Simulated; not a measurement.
**Li2HfO3: one candidate of a structure search**

The task: take a trial cell of Li2HfO3 to zero force and stress.

Method: DFT PBE, scalar-relativistic, plane waves, PAW.

### Step 1. The structure to begin with

It takes space group P-6m2 (No. 187, hexagonal). Conventional cell: a = 3.642 Å, b = 3.642 Å, c = 6.545 Å, α = 90.00°, β = 90.00°, γ = 120.00°. Li (site symmetry 3m) has 1 O at 1.89 Å as nearest neighbours. Around Hf (site symmetry -6m2) lie 6 Li at 2.52 Å and 2 O at 2.83 Å. O (site symmetry 3m) has 1 O at 0.89 Å as nearest neighbours. O (site symmetry -6m2) has 2 Li at 1.89 Å as nearest neighbours.

As a file:

```xyz
6
Lattice="3.6424 0.0000 0.0000 -1.8212 3.1544 0.0000 0.0000 0.0000 6.5450" Properties=species:S:1:pos:R:3 pbc="T T T"
Li    0.0000    0.0000    5.1652
Li    0.0000    0.0000    1.3798
Hf    1.8212    1.0515    0.0000
O     1.8212    1.0515    3.7171
O     1.8212    1.0515    2.8280
O     0.0000    0.0000    3.2725
```

A structure generator made this guess: random cell by space group and Wyckoff sites (P-6m2, No. 187). The dimensions are guesses.

### Step 2. The guess as it stands, on a coarse mesh

input.yaml reads:

```yaml
crystal:
  lattice:
    - [3.64236481, 0.0, 0.0]
    - [-1.8211824, 3.15438045, 0.0]
    - [0.0, 0.0, 6.54501967]
  atoms:
    - { symbol: Li, position: [0.0, 0.0, 0.78918049] }
    - { symbol: Li, position: [0.0, 0.0, 0.21081951] }
    - { symbol: Hf, position: [0.66666667, 0.33333333, 0.0] }
    - { symbol: O, position: [0.66666667, 0.33333333, 0.56792108] }
    - { symbol: O, position: [0.66666667, 0.33333333, 0.43207892] }
    - { symbol: O, position: [0.0, 0.0, 0.5] }
basis:
  ecutwfc: 420
kpoints:
  mp_grid: { grid: [6, 6, 4] }
hamiltonian:
  xc: pbe
scf:
  occupations: { method: gaussian, width: 0.1 }
  lower_state_search: "off"
output:
  forces: true
  stress: true
  eigenvalues: true
```

On the command line:

```sh
> dft run input.yaml --threads 1 --pin off --max-ram 2560MiB --backend cpu --events-out ev --progress --plain --runs-dir out
```

Output, cut to the lines that bear on the results:

```text
Warning: RAYON_NUM_THREADS=1 ignored (pool sized by the plan → 1); use --threads N
[...]
Pseudopotentials: kind: paw
Pseudopotential: Li, paw, valence charge 3, recommended cutoff 420 eV (normal), Li.paw
Pseudopotential: Hf, paw, valence charge 26, recommended cutoff 420 eV (normal), Hf.paw
Pseudopotential: O, paw, valence charge 6, recommended cutoff 420 eV (normal), O.paw
Functional definition: PBE
[...]
Crystal: 6 atoms, lattice volume = 75.198 Å³
Basis set: ecut = 420 eV, 1449 PW (Γ), exchange–correlation on 50×50×90 points (8 copies of the dense FFT grid, shifted against one another)
Bands: 31, of which v1, the nominal top of the filled ones, is band 25 counted from 1 (24 counted from 0)
Symmetry: 12 space group operations
[...]
SCF converged after 14 iterations
Free energy (F): -17811.701991 eV
[...]
E sigma→0 (E₀):  -17811.683934 eV
Entropy (-TS):   -0.036115 eV (-6.019 meV/atom)
Fermi energy:    8.860225 eV
[...]
--- Forces (eV/Å), atoms counted from 1 ---
  atom   1  Li     0.00000000    -0.00000000    -3.09262445
  atom   2  Li     0.00000000    -0.00000000     3.09262445
  atom   3  Hf    -0.00000000     0.00000000     0.00000000
  atom   4  O      0.00000000     0.00000000    80.51179493
  atom   5  O      0.00000000     0.00000000   -80.51179493
  atom   6  O     -0.00000000    -0.00000000     0.00000000
[...]
--- Stress (GPa, compression-positive) ---
       21.126471      -0.000000      -0.000000
       -0.000000      21.126471       0.000000
       -0.000000       0.000000     150.678174
  P = ⅓ Tr σ = 64.3104 GPa (643.104 kbar)
--- Band table (eV; the first three rows and the last of 21) ---
[...]
```

Wall time 3.1 s (1 thread of Intel Xeon 6975P-C (Granite Rapids), shared host); peak memory 0.36 GiB.

Read-out: pressure 64.3 GPa, largest force 80.51 eV/Å, gap on this mesh none (metal). A cheap, loose relaxation comes first.

### Step 3. Rough relaxation on the coarse mesh

input.yaml: that of step 2 with these lines changed.

```diff
@@ -25 +25,6 @@
   eigenvalues: true
+relax:
+  adjacent_minimum: "off"
+  f_tol: 0.04
+  max_steps: 70
+  cell: { stress_tol: 0.4 }
```

On the command line:

```sh
> dft run input.yaml --threads 1 --pin off --max-ram 2560MiB --backend cpu --events-out ev --progress --plain --runs-dir out
```

Output:

```text
Warning: RAYON_NUM_THREADS=1 ignored (pool sized by the plan → 1); use --threads N
Engine: dft, x86_64-unknown-linux-gnu
[... 5 set-up lines as earlier in the session ...]
  parameter kappa = 0.804
  parameter beta = 0.06672455060314922
  exchange = pbe_x(kappa = kappa, mu = beta*pi^2/3)
  correlation = pbe_c(beta = beta)
Crystal: 6 atoms, lattice volume = 75.198 Å³
Basis set: ecut = 420 eV, 1449 PW (Γ), exchange–correlation on 50×50×90 points (8 copies of the dense FFT grid, shifted against one another)
Bands: 31, of which v1, the nominal top of the filled ones, is band 25 counted from 1 (24 counted from 0)
[... 1 set-up line as earlier in the session ...]
Space group: P-6m2 (ITA 187), of the structure as read, at distance tolerance 4.2e-5 Å
k-points: 21 of 144 (time reversal used)
Non-local potential: Li, projectors of the file, l = 0: 3, l = 1: 2, l = 2: 1
Non-local potential: Hf, projectors of the file, l = 0: 3, l = 1: 2, l = 2: 2, l = 3: 3
Non-local potential: O, projectors of the file, l = 0: 2, l = 1: 2, l = 2: 1
PAW form: soft (Blöchl's): semilocal exchange-correlation on the pseudo side does not see the compensation charge
PAW one-centre angular grid: Li, 110 points (default); XC on 64 Gauss nodes
PAW one-centre angular grid: Hf, 590 points (default); XC on 64 Gauss nodes
PAW one-centre angular grid: O, 110 points (default); XC on 64 Gauss nodes
Initial density: superposition of atomic densities (neutral atoms: chi_scale 0, normalization atom), corrected by the library's trained network
Initial wavefunctions: pseudopotential atomic-orbital guess
Functional: x = pbe(κ = 0.804, μ = 0.2195149727645171), c = pbe(β = 0.06672455060314922)
SCF iter   1: F=—  HF=-17812.911836 eV  |F-HF|=—  |Δ(HF+E_count)|=         —  Δρ=9.65e-2  dr2=9.93e0  ethr=1.77e-3  ⟨swp⟩=5.6  Hψ=2748  notcnv=0
preconditioner: auto → LDOS  [metal: Δε(μ)=0.018 eV  Ē_g=11.330 eV  σ=0.100 eV  W_gap=0.10  n_scr=22 (ndim 8)  ℏωp=25.7 eV  f_vac=0.037  D(μ)=4.55/eV (n_scr^D=36)  β→1.0]
SCF iter   2: F=—  HF=-17813.178387 eV  |F-HF|=—  |Δ(HF+E_count)|=   2.67e-1  Δρ=1.85e-1  dr2=3.65e1  ethr=1.77e-3  ⟨swp⟩=3.0  Hψ=1456  notcnv=0  defer=17  recentre
SCF iter   3: F=—  HF=-17811.996810 eV  |F-HF|=—  |Δ(HF+E_count)|=    1.18e0  Δρ=5.58e-2  dr2=3.23e0  ethr=1.77e-3  ⟨swp⟩=2.6  Hψ=1284  notcnv=0  defer=11
SCF iter   4: F=—  HF=-17811.790305 eV  |F-HF|=—  |Δ(HF+E_count)|=   2.07e-1  Δρ=3.37e-2  dr2=1.93e0  ethr=1.77e-3  ⟨swp⟩=2.0  Hψ=1199  notcnv=0  defer=12
SCF iter   5: F=—  HF=-17811.719201 eV  |F-HF|=—  |Δ(HF+E_count)|=   7.11e-2  Δρ=9.97e-3  dr2=2.78e-1  ethr=1.77e-3  ⟨swp⟩=1.8  Hψ=684  notcnv=0  defer=12
SCF iter   6: F=—  HF=-17811.713158 eV  |F-HF|=—  |Δ(HF+E_count)|=   6.04e-3  Δρ=1.07e-2  dr2=1.05e-1  ethr=5.56e-4  ⟨swp⟩=1.0  Hψ=687  notcnv=0  defer=12
SCF iter   7: F=—  HF=-17811.704312 eV  |F-HF|=—  |Δ(HF+E_count)|=   8.85e-3  Δρ=3.81e-3  dr2=1.81e-2  ethr=2.09e-4  ⟨swp⟩=1.0  Hψ=693  notcnv=0  defer=12
SCF iter   8: F=—  HF=-17811.702721 eV  |F-HF|=—  |Δ(HF+E_count)|=   1.59e-3  Δρ=2.66e-3  dr2=1.57e-2  ethr=3.63e-5  ⟨swp⟩=2.0  Hψ=835  notcnv=0  defer=13
SCF iter   9: F=—  HF=-17811.702346 eV  |F-HF|=—  |Δ(HF+E_count)|=   3.75e-4  Δρ=2.16e-3  dr2=4.33e-3  ethr=3.14e-5  ⟨swp⟩=1.0  Hψ=651  notcnv=0  defer=14
SCF iter  10: F=—  HF=-17811.702040 eV  |F-HF|=—  |Δ(HF+E_count)|=   3.06e-4  Δρ=3.71e-4  dr2=1.21e-4  ethr=8.65e-6  ⟨swp⟩=1.0  Hψ=642  notcnv=0  defer=15
SCF iter  11: F=—  HF=-17811.702035 eV  |F-HF|=—  |Δ(HF+E_count)|=   5.43e-6  Δρ=2.61e-4  dr2=7.61e-5  ethr=2.43e-7  ⟨swp⟩=2.0  Hψ=856  notcnv=0  defer=15
SCF iter  12: F=—  HF=-17811.701992 eV  |F-HF|=—  |Δ(HF+E_count)|=   4.30e-5  Δρ=1.02e-4  dr2=1.30e-5  ethr=1.52e-7  ⟨swp⟩=1.0  Hψ=635  notcnv=0  defer=15
SCF iter  13: F=—  HF=-17811.701991 eV  |F-HF|=—  |Δ(HF+E_count)|=   5.33e-7  Δρ=1.30e-5  dr2=3.41e-7  ethr=2.60e-8  ⟨swp⟩=1.0  Hψ=633  notcnv=0  defer=15
SCF iter  14: F=-17811.701991 eV  HF=-17811.701991 eV  |F-HF|=1.06e-8  |Δ(HF+E_count)|=   8.79e-9  Δρ=2.30e-6  dr2=1.16e-8  ethr=2.00e-10  ⟨swp⟩=7.7  Hψ=2352  notcnv=0
SCF 1 converged in 14 iterations: F = -17811.701991 eV  dr2 = 1.16e-8
relax step   1: F+E_penalty+E_count = -17811.70199100 eV  Δ(F+E_penalty+E_count) = +0.000e0 eV  max|allowed force component| = 8.051e1 eV/Å  Δτ_max = 0.0000 Å  P = +64.310 GPa  Ω = 75.198 Å³  (14 SCF iters, dr2 threshold 1.00e-7 eV, accepted)
[... from here on, the SCF cycles and remarks between the steps are left out ...]
relax step   2: F+E_penalty+E_count = -17822.28125097 eV  Δ(F+E_penalty+E_count) = -1.058e1 eV  max|allowed force component| = 2.408e0 eV/Å  Δτ_max = 0.1814 Å  P = -0.862 GPa  Ω = 85.752 Å³  energy of the carried Pulay correction = -4.286e-2 eV  (18 SCF iters, dr2 threshold 6.00e-7 eV, accepted)
relax step   3: F+E_penalty+E_count = -17822.77274836 eV  Δ(F+E_penalty+E_count) = -4.915e-1 eV  max|allowed force component| = 2.235e0 eV/Å  Δτ_max = 0.0774 Å  P = -2.049 GPa  Ω = 87.612 Å³  energy of the carried Pulay correction = -4.984e-2 eV  (14 SCF iters, dr2 threshold 6.00e-7 eV, accepted)
relax step   4: F+E_penalty+E_count = -17823.26387101 eV  Δ(F+E_penalty+E_count) = -4.911e-1 eV  max|allowed force component| = 2.542e0 eV/Å  Δτ_max = 0.0371 Å  P = -0.392 GPa  Ω = 85.761 Å³  energy of the carried Pulay correction = -4.289e-2 eV  (12 SCF iters, dr2 threshold 6.00e-7 eV, accepted)
relax step   5: F+E_penalty+E_count = -17823.78481984 eV  Δ(F+E_penalty+E_count) = -5.209e-1 eV  max|allowed force component| = 2.753e0 eV/Å  Δτ_max = 0.0383 Å  P = +1.672 GPa  Ω = 83.026 Å³  energy of the carried Pulay correction = -3.233e-2 eV  (10 SCF iters, dr2 threshold 6.00e-7 eV, accepted)
relax step   6: F+E_penalty+E_count = -17824.35109503 eV  Δ(F+E_penalty+E_count) = -5.663e-1 eV  max|allowed force component| = 2.674e0 eV/Å  Δτ_max = 0.0551 Å  P = +5.186 GPa  Ω = 80.396 Å³  energy of the carried Pulay correction = -2.183e-2 eV  (10 SCF iters, dr2 threshold 6.00e-7 eV, accepted)
relax step   7: F+E_penalty+E_count = -17824.99853572 eV  Δ(F+E_penalty+E_count) = -6.474e-1 eV  max|allowed force component| = 1.832e0 eV/Å  Δτ_max = 0.1172 Å  P = +8.612 GPa  Ω = 79.303 Å³  energy of the carried Pulay correction = -1.736e-2 eV  (10 SCF iters, dr2 threshold 6.00e-7 eV, accepted)
relax step   8: F+E_penalty+E_count = -17825.34549229 eV  Δ(F+E_penalty+E_count) = -3.470e-1 eV  max|allowed force component| = 8.142e-1 eV/Å  Δτ_max = 0.0586 Å  P = +1.395 GPa  Ω = 85.786 Å³  energy of the carried Pulay correction = -4.299e-2 eV  (12 SCF iters, dr2 threshold 6.00e-7 eV, accepted)
relax step   9: F+E_penalty+E_count = -17825.36349373 eV  Δ(F+E_penalty+E_count) = -1.800e-2 eV  max|allowed force component| = 4.659e-1 eV/Å  Δτ_max = 0.0257 Å  P = +0.083 GPa  Ω = 87.689 Å³  energy of the carried Pulay correction = -5.012e-2 eV  (10 SCF iters, dr2 threshold 6.00e-7 eV, accepted)
relax step  10: F+E_penalty+E_count = -17825.37195821 eV  Δ(F+E_penalty+E_count) = -8.464e-3 eV  max|allowed force component| = 9.955e-2 eV/Å  Δτ_max = 0.0110 Å  P = -0.028 GPa  Ω = 87.196 Å³  energy of the carried Pulay correction = -4.829e-2 eV  (9 SCF iters, dr2 threshold 6.00e-7 eV, accepted)
relax step  11: F+E_penalty+E_count = -17825.37213741 eV  Δ(F+E_penalty+E_count) = -1.792e-4 eV  max|allowed force component| = 9.813e-3 eV/Å  Δτ_max = 0.0018 Å  P = +0.014 GPa  Ω = 87.317 Å³  energy of the carried Pulay correction = -4.874e-2 eV  (7 SCF iters, dr2 threshold 6.00e-7 eV, accepted)
relax step  12: F+E_penalty+E_count = -17826.04513677 eV  Δ(F+E_penalty+E_count) = -6.730e-1 eV  max|allowed force component| = 1.020e-2 eV/Å  Δτ_max = 0.0000 Å  P = +7.250 GPa  Ω = 87.317 Å³  stress off target by 1.06e1 GPa  SCF on the basis re-selected at this cell (its energy is not comparable with the rows above)  (9 SCF iters)
relax step  13: F+E_penalty+E_count = -17826.42806344 eV  Δ(F+E_penalty+E_count) = -3.829e-1 eV  max|allowed force component| = 1.140e-1 eV/Å  Δτ_max = 0.0135 Å  P = +4.838 GPa  Ω = 94.415 Å³  energy of the carried Pulay correction = -2.971e-2 eV  (11 SCF iters, dr2 threshold 6.00e-7 eV, accepted)
relax step  14: F+E_penalty+E_count = -17826.64967374 eV  Δ(F+E_penalty+E_count) = -2.216e-1 eV  max|allowed force component| = 4.605e-2 eV/Å  Δτ_max = 0.0209 Å  P = +2.718 GPa  Ω = 101.423 Å³  energy of the carried Pulay correction = -7.366e-2 eV  (9 SCF iters, dr2 threshold 6.00e-7 eV, accepted)
relax step  15: F+E_penalty+E_count = -17826.70332150 eV  Δ(F+E_penalty+E_count) = -5.365e-2 eV  max|allowed force component| = 9.296e-2 eV/Å  Δτ_max = 0.0175 Å  P = +0.086 GPa  Ω = 108.841 Å³  energy of the carried Pulay correction = -1.175e-1 eV  (9 SCF iters, dr2 threshold 6.00e-7 eV, accepted)
relax step  16: F+E_penalty+E_count = -17826.70242896 eV  Δ(F+E_penalty+E_count) = +8.925e-4 eV  max|allowed force component| = 2.408e-2 eV/Å  Δτ_max = 0.0013 Å  P = +0.054 GPa  Ω = 109.039 Å³  energy of the carried Pulay correction = -1.186e-1 eV  (6 SCF iters, dr2 threshold 5.40e-7 eV, accepted)
relax step  17: F+E_penalty+E_count = -17826.97637961 eV  Δ(F+E_penalty+E_count) = -2.740e-1 eV  max|allowed force component| = 1.730e-2 eV/Å  Δτ_max = 0.0000 Å  P = +2.462 GPa  Ω = 109.039 Å³  stress off target by 3.37e0 GPa  SCF on the basis re-selected at this cell (its energy is not comparable with the rows above)  (10 SCF iters)
relax step  18: F+E_penalty+E_count = -17827.07873633 eV  Δ(F+E_penalty+E_count) = -1.024e-1 eV  max|allowed force component| = 7.659e-2 eV/Å  Δτ_max = 0.0048 Å  P = +1.062 GPa  Ω = 117.399 Å³  energy of the carried Pulay correction = -2.638e-2 eV  (11 SCF iters, dr2 threshold 6.00e-7 eV, accepted)
relax step  19: F+E_penalty+E_count = -17827.08616050 eV  Δ(F+E_penalty+E_count) = -7.424e-3 eV  max|allowed force component| = 4.824e-2 eV/Å  Δτ_max = 0.0084 Å  P = +0.232 GPa  Ω = 125.532 Å³  energy of the carried Pulay correction = -6.561e-2 eV  (10 SCF iters, dr2 threshold 6.00e-7 eV, accepted)
relax step  20: F+E_penalty+E_count = -17827.08643850 eV  Δ(F+E_penalty+E_count) = -2.780e-4 eV  max|allowed force component| = 5.521e-2 eV/Å  Δτ_max = 0.0013 Å  P = +0.014 GPa  Ω = 125.594 Å³  energy of the carried Pulay correction = -6.577e-2 eV  (6 SCF iters, dr2 threshold 6.00e-7 eV, accepted)
relax step  21: F+E_penalty+E_count = -17827.08650135 eV  Δ(F+E_penalty+E_count) = -6.285e-5 eV  max|allowed force component| = 5.871e-3 eV/Å  Δτ_max = 0.0018 Å  P = -0.002 GPa  Ω = 125.595 Å³  energy of the carried Pulay correction = -6.578e-2 eV  (6 SCF iters, dr2 threshold 1.91e-7 eV, accepted)
relax step  22: F+E_penalty+E_count = -17827.18326473 eV  Δ(F+E_penalty+E_count) = -9.676e-2 eV  max|allowed force component| = 5.112e-3 eV/Å  Δτ_max = 0.0000 Å  P = +0.589 GPa  Ω = 125.595 Å³  stress off target by 9.02e-1 GPa  SCF on the basis re-selected at this cell (its energy is not comparable with the rows above)  (9 SCF iters)
relax step  23: F+E_penalty+E_count = -17827.19074992 eV  Δ(F+E_penalty+E_count) = -7.485e-3 eV  max|allowed force component| = 3.768e-2 eV/Å  Δτ_max = 0.0041 Å  P = +0.284 GPa  Ω = 130.230 Å³  energy of the carried Pulay correction = -1.130e-2 eV  (9 SCF iters, dr2 threshold 6.00e-7 eV, accepted)
relax step  24: F+E_penalty+E_count = -17827.18417352 eV  Δ(F+E_penalty+E_count) = +6.576e-3 eV  max|allowed force component| = 1.107e-2 eV/Å  Δτ_max = 0.0013 Å  P = +0.018 GPa  Ω = 133.933 Å³  energy of the carried Pulay correction = -2.251e-2 eV  (10 SCF iters, accepted)
relax step  25: F+E_penalty+E_count = -17827.21095795 eV  Δ(F+E_penalty+E_count) = -2.678e-2 eV  max|allowed force component| = 1.066e-2 eV/Å  Δτ_max = 0.0000 Å  P = +0.107 GPa  Ω = 133.933 Å³  stress off target by 1.90e-1 GPa  SCF on the basis re-selected at this cell (its energy is not comparable with the rows above)  (9 SCF iters)
basis re-selected at this cell: Δ(F+E_penalty+E_count) = -2.678e-2 eV, ΔP = +0.089 GPa vs the last step (what re-selecting the basis moved, of the pressure what is left beyond the Pulay correction that the steps carried, after the strain that the cell walked since its last selection, with what the two solves' SCF thresholds leave and, on support functions, any second-order correction that the steps lacked; it is no measure of the basis error at this ecutwfc). The dense FFT grid was sized anew with the basis: this SCF ran on 40×40×36 points, the steps before it on 36×36×36, so part of this shift can come from that change (see relax.cell in the input reference). This SCF's stress stands 1.90e-1 GPa from its target on what of the cell is left free (relax.cell.stress_tol is 4.00e-1 GPa) and its largest allowed force component is 1.07e-2 eV/Å (relax.f_tol is 4.00e-2 eV/Å): within both
SCF converged after 9 iterations
Free energy (F): -17827.210958 eV
Harris-Foulkes:  -17827.210958 eV  (|F-HF|=2.98e-10)
Internal energy: -17827.207102 eV  (E = F + TS)
E sigma→0 (E₀):  -17827.209030 eV
Entropy (-TS):   -0.003856 eV (-0.643 meV/atom)
Fermi energy:    2.528999 eV
--- Per-component energies (eV) ---
  E_band       = -727.954194
  E_kinetic    = 982.162713
  E_local      = -10697.606935  (includes V_loc(G=0)·N_el)
  E_nonlocal   = -1163.748310
  E_hartree    = 4712.718877
  E_xc         = -535.973934
  E_vxc        = -566.748224  (∫ρ·V_xc dr)
  E_paw        = -7442.475634  (= ΣΔE_a)
  E_vpaw       = 1292.541963  (= ΣTr[D̂ρ^β])
  E_aug_tail   = 0.007162  (compensation charges beyond the density's cutoff)
  E_ewald      = -3682.291042
  E_smearing   = -0.003856  (= −TS)
  E_closure    = 0.000000  (closes the sum)
  Σ components = -17827.210958   (vs F -17827.210958, Δ=0.00e0)
--- Forces (eV/Å), atoms counted from 1 ---
  atom   1  Li     0.00000000     0.00000000    -0.01066132
  atom   2  Li     0.00000000     0.00000000     0.01066132
  atom   3  Hf    -0.00000000    -0.00000000     0.00000000
  atom   4  O      0.00000000     0.00000000     0.00374261
  atom   5  O      0.00000000     0.00000000    -0.00374261
  atom   6  O      0.00000000     0.00000000    -0.00000000
  max |Σ_I F_I| component: 5.32e-17 eV/Å
--- Stress (GPa, compression-positive) ---
        0.189843       0.000000       0.000000
       -0.000000       0.189843       0.000000
        0.000000       0.000000      -0.059723
  P = ⅓ Tr σ = 0.1067 GPa (1.067 kbar)
--- Band table (eV; the first three rows and the last of 21) ---
  k-point 0: bands = ["-61.0184", "-41.7721", "-41.6391", "-29.7709", "-29.6983", "-29.6983", "-21.6050", "-13.0678", "-12.3346", "-11.1019", "-11.1014", "-10.9183", "-10.9183", "-10.8302", "-10.8302", "-10.5360", "-7.6716", "-3.5621", "-3.5621", "-0.2892", "-0.2892", "0.4107", "1.7266", "1.8489", "1.8489", "3.2526", "3.2526", "6.4448", "6.4448", "7.5361", "7.5361"]
[... 3 lines left out ...]
--- Relaxed structure (21 steps of the walk, 21 accepted, 4 SCFs on fresh bases) ---
  F+E_penalty+E_count = -17827.21095795 eV   max|allowed force component| = 1.066e-2 eV/Å   (the final SCF, on the basis selected at the relaxed cell)
  cell:  # Å, volume = 133.9331 Å³
    - [5.434629709307705, -4.307208518199426e-9, 3.877911418260895e-34]
    - [-2.7173148509237004, 4.706527390575716, 3.980078367039967e-33]
    - [6.968276959168499e-34, 8.660572792109415e-33, 5.236213316681811]
  atoms:
    - { symbol: Li, position: [1.8503717008154225e-17, -1.850371700815422e-17, 0.8004034567724859] }
    - { symbol: Li, position: [1.8503717008154225e-17, -1.8503717008154222e-17, 0.19959654322751405] }
    - { symbol: Hf, position: [0.6666666666666666, 0.33333333333333326, -4.527848788156575e-19] }
    - { symbol: O, position: [0.6666666666666666, 0.33333333333333326, 0.628746720278523] }
    - { symbol: O, position: [0.6666666666666666, 0.33333333333333326, 0.37125327972147704] }
    - { symbol: O, position: [1.850371700815423e-17, -1.8503717008154222e-17, 0.49999999999999994] }
```

Wall time 95 s (1 thread of Intel Xeon 6975P-C (Granite Rapids), shared host); peak memory 0.44 GiB.

Step by step:

```
step  E - E(step 1) (eV/cell)  largest force component (eV/Å)  pressure (GPa)  volume (Å³)
   1                   0.0000                         80.5118           64.31        75.20
   2                 -10.5793                          2.4082           -0.86        85.75
   3                 -11.0708                          2.2353           -2.05        87.61
   4                 -11.5619                          2.5419           -0.39        85.76
   5                 -12.0828                          2.7532            1.67        83.03
   6                 -12.6491                          2.6743            5.19        80.40
   7                 -13.2965                          1.8318            8.61        79.30
   8                 -13.6435                          0.8142            1.40        85.79
   9                 -13.6615                          0.4659            0.08        87.69
  10                 -13.6700                          0.0995           -0.03        87.20
  11                 -13.6701                          0.0098            0.01        87.32
  12                 -14.3431                          0.0102            7.25        87.32
  13                 -14.7261                          0.1140            4.84        94.42
  14                 -14.9477                          0.0461            2.72       101.42
  15                 -15.0013                          0.0930            0.09       108.84
  16                 -15.0004                          0.0241            0.05       109.04
  17                 -15.2744                          0.0173            2.46       109.04
  18                 -15.3767                          0.0766            1.06       117.40
  19                 -15.3842                          0.0482            0.23       125.53
  20                 -15.3844                          0.0552            0.01       125.59
  21                 -15.3845                          0.0059            0.00       125.59
  22                 -15.4813                          0.0051            0.59       125.59
  23                 -15.4888                          0.0377            0.28       130.23
  24                 -15.4822                          0.0111            0.02       133.93
  25                 -15.5090                          0.0107            0.11       133.93
```

Step 1 is the start. Steps 12, 17, 22, 25 each repeat the geometry before them on a plane-wave basis chosen anew, so the energy can jump there without any move. The walk judges its steps with a correction for the finite basis (Pulay term) that this column leaves out, so accepted steps can climb here and lower ones be refused.

|  | before | after | change |
| --- | --- | --- | --- |
| a (Å) | 3.642 | 5.435 | +49.2 % |
| b (Å) | 3.642 | 5.435 | +49.2 % |
| c (Å) | 6.545 | 5.236 | -20.0 % |
| volume (Å³/atom) | 12.53 | 22.32 | +78.1 % |
| shortest distance (Å) | 0.889 | 1.348 | +51.6 % |
| space group (0.01 Å) | P-6m2 | P-6m2 | same |

The run keeps the 12 symmetry operations of the start, so it could not have lowered the symmetry.

(Part 1 of 2 ends here.)
